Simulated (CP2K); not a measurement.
# GFN1-xTB run of [BF4]− (tetrafluoroborate)

Aim: the energy change on altering one bond length of [BF4]− (tetrafluoroborate) at GFN1-xTB, from 2 runs. 

The results are computed with CP2K 2026.2.

3 further runs of the same task are left out: 3 that didn't finish. Runs told in other sessions of the task aren't counted.

### 1 The structure to begin with

[BF4]− has 5 atoms, charge -1, and is taken as a singlet. SMILES: `F[B-](F)(F)F`. The shape is that of a PBE0-D4/def2-TZVPD optimisation.

Bond lengths: F1–B2 1.406 Å, B2–F3 1.406 Å, B2–F4 1.406 Å, B2–F5 1.406 Å. Angles: F1–B2–F3 109.5°, F1–B2–F4 109.5°, F1–B2–F5 109.5°, F3–B2–F4 109.5°, F3–B2–F5 109.5°, F4–B2–F5 109.5°.

### 2 A single-point energy at GFN1-xTB

The input, molecule.xyz:

```xyz
5

F     -0.057100    -0.040200     1.404000
B      0.000000     0.000000     0.000100
F      0.948900    -0.931000    -0.457200
F     -1.262500    -0.319100    -0.529700
F      0.370700     1.290300    -0.417200
```

The input, mol.inp:

```
&GLOBAL
  PROJECT_NAME mol
  RUN_TYPE ENERGY
  PRINT_LEVEL MEDIUM
&END
&FORCE_EVAL
  METHOD Quickstep
  &DFT
    CHARGE -1
    MULTIPLICITY 1
    &QS
      METHOD XTB
      EPS_DEFAULT 1.0E-10
      &XTB
        GFN_TYPE TBLITE
        &TBLITE
          METHOD GFN1
        &END
        CHECK_ATOMIC_CHARGES F
      &END
    &END
    &POISSON
      PERIODIC NONE
      POISSON_SOLVER ANALYTIC
    &END
    &SCF
      SCF_GUESS ATOMIC
      EPS_SCF 1.0E-07
      MAX_SCF 150
      ADDED_MOS 8
      &DIAGONALIZATION
        ALGORITHM STANDARD
      &END
      &MIXING
        METHOD DIRECT_P_MIXING
        ALPHA 0.4
      &END
      &SMEAR ON
        METHOD FERMI_DIRAC
        ELECTRONIC_TEMPERATURE [K] 300
      &END
    &END
    &PRINT
      &MOMENTS
        PERIODIC F
        REFERENCE COM
        MAX_MOMENT 1
      &END
      &MO ON
        ENERGIES T
        OCCUPATION_NUMBERS T
        NDIGITS 6
        &EACH
          QS_SCF 0
        &END
        ADD_LAST NUMERIC
      &END
      &HIRSHFELD OFF
      &END
    &END
  &END
  &SUBSYS
    &CELL
      ABC [angstrom] 18.2 18.2 17.9
      PERIODIC NONE
    &END
    &TOPOLOGY
      COORD_FILE_NAME molecule.xyz
      COORD_FILE_FORMAT XYZ
      &CENTER_COORDINATES
      &END
    &END
  &END
&END
```

Command:

```sh
OMP_NUM_THREADS=1 cp2k.psmp mol.inp > mol.out
```

Standard output (excerpt; [...] marks lines left out):

```text
CP2K| version string:                                       CP2K version 2026.2
[...]
 GLOBAL| Method name                                                        CP2K
[...]
 GLOBAL| Run type                                                         ENERGY
[...]
                             - Atoms:                                          5
[...]
                             - Spherical basis functions:                     20
[...]
 Number of electrons:                                                         32
[...]
  *** SCF run converged in    12 steps ***
[...]
  Fermi energy:                                                 0.22098092711743
[...]
 TB_DIPOLE| Moment [Debye]          0.00005905      -0.00011829       0.00124656
 TB_DIPOLE| Derivative [a.u.]       0.00000000       0.00000000       0.00000000
[...]
 ENERGY| Total FORCE_EVAL ( QS ) energy [hartree]            -22.413292578475662
[...]
```

It took 0.79 s on 1 thread of Intel Xeon 6975P-C (Granite Rapids), shared host; peak memory 0.26 GiB.

### 3 The distorted shape

molecule.xyz, as its differences from that of step 2:

```diff
@@ -2,3 +2,3 @@
 
-F     -0.057100    -0.040200     1.404000
+F     -0.085652    -0.060301     2.105996
 B      0.000000     0.000000     0.000100
```

The input, molecule.inp:

```
&global
  project molecule
  run_type ENERGY
  print_level MEDIUM
&end global
&force_eval
  method Quickstep
  &dft
    charge -1
    multiplicity 1
    &qs
      method XTB
      eps_default 1.0E-10
      &xtb
        gfn_type TBLITE
        &tblite
          method GFN1
        &end tblite
        check_atomic_charges F
      &end xtb
    &end qs
    &poisson
      periodic NONE
      poisson_solver ANALYTIC
    &end poisson
    &scf
      scf_guess ATOMIC
      eps_scf 1.0E-07
      max_scf 150
      added_mos 8
      &diagonalization
        algorithm STANDARD
      &end diagonalization
      &mixing
        method DIRECT_P_MIXING
        alpha 0.4
      &end mixing
      &smear ON
        method FERMI_DIRAC
        electronic_temperature [K] 300
      &end smear
    &end scf
    &print
      &moments
        periodic F
        reference COM
        max_moment 1
      &end moments
      &mo ON
        energies T
        occupation_numbers T
        ndigits 6
        &each
          qs_scf 0
        &end each
        add_last NUMERIC
      &end mo
      &hirshfeld OFF
      &end hirshfeld
    &end print
  &end dft
  &subsys
    &cell
      abc [angstrom] 18.2 18.2 18.6
      periodic NONE
    &end cell
    &topology
      coord_file_name molecule.xyz
      coord_file_format XYZ
      &center_coordinates
      &end center_coordinates
    &end topology
  &end subsys
&end force_eval
```

Command:

```sh
OMP_NUM_THREADS=1 cp2k.psmp -i molecule.inp > molecule.out 2>&1
```

Standard output (excerpt; [...] marks lines left out):

```text
CP2K| version string:                                       CP2K version 2026.2
[...]
 GLOBAL| Method name                                                        CP2K
[...]
 GLOBAL| Run type                                                         ENERGY
[...]
                             - Atoms:                                          5
[...]
                             - Spherical basis functions:                     20
[...]
 Number of electrons:                                                         32
[...]
  *** SCF run converged in    18 steps ***
[...]
  Fermi energy:                                                -0.09471331415898
[...]
 TB_DIPOLE| Moment [Debye]          0.12512100       0.08790429      -3.07346844
 TB_DIPOLE| Derivative [a.u.]       0.00000000       0.00000000       0.00000000
[...]
 ENERGY| Total FORCE_EVAL ( QS ) energy [hartree]            -22.342811448684568
[...]
```

Run time: 0.76 s. Hardware: 1 thread of Intel Xeon 6975P-C (Granite Rapids), shared host; peak memory 0.26 GiB.

### 4 Summary of results

At GFN1-xTB:

```
                                                         quantity         value
                                        first shape: total energy  -22.41329 Eh
                                         first shape: HOMO energy      -7.36 eV
                                         first shape: LUMO energy       6.89 eV
                                       first shape: HOMO–LUMO gap      14.25 eV
                                   first shape: dispersion energy  -1.82 kJ/mol
                                    distorted shape: total energy  -22.34281 Eh
                                     distorted shape: HOMO energy      -5.80 eV
                                     distorted shape: LUMO energy      -1.70 eV
                                   distorted shape: HOMO–LUMO gap       4.10 eV
                               distorted shape: dispersion energy  -1.94 kJ/mol
energy change with the F1–B2 bond stretched from 1.406 to 2.108 Å      1.918 eV
```

In words: With the F1–B2 bond stretched from 1.406 to 2.108 Å the energy rises by 1.92 eV (44 kcal/mol). The first shape isn't relaxed at this level, so the change isn't measured from a minimum.
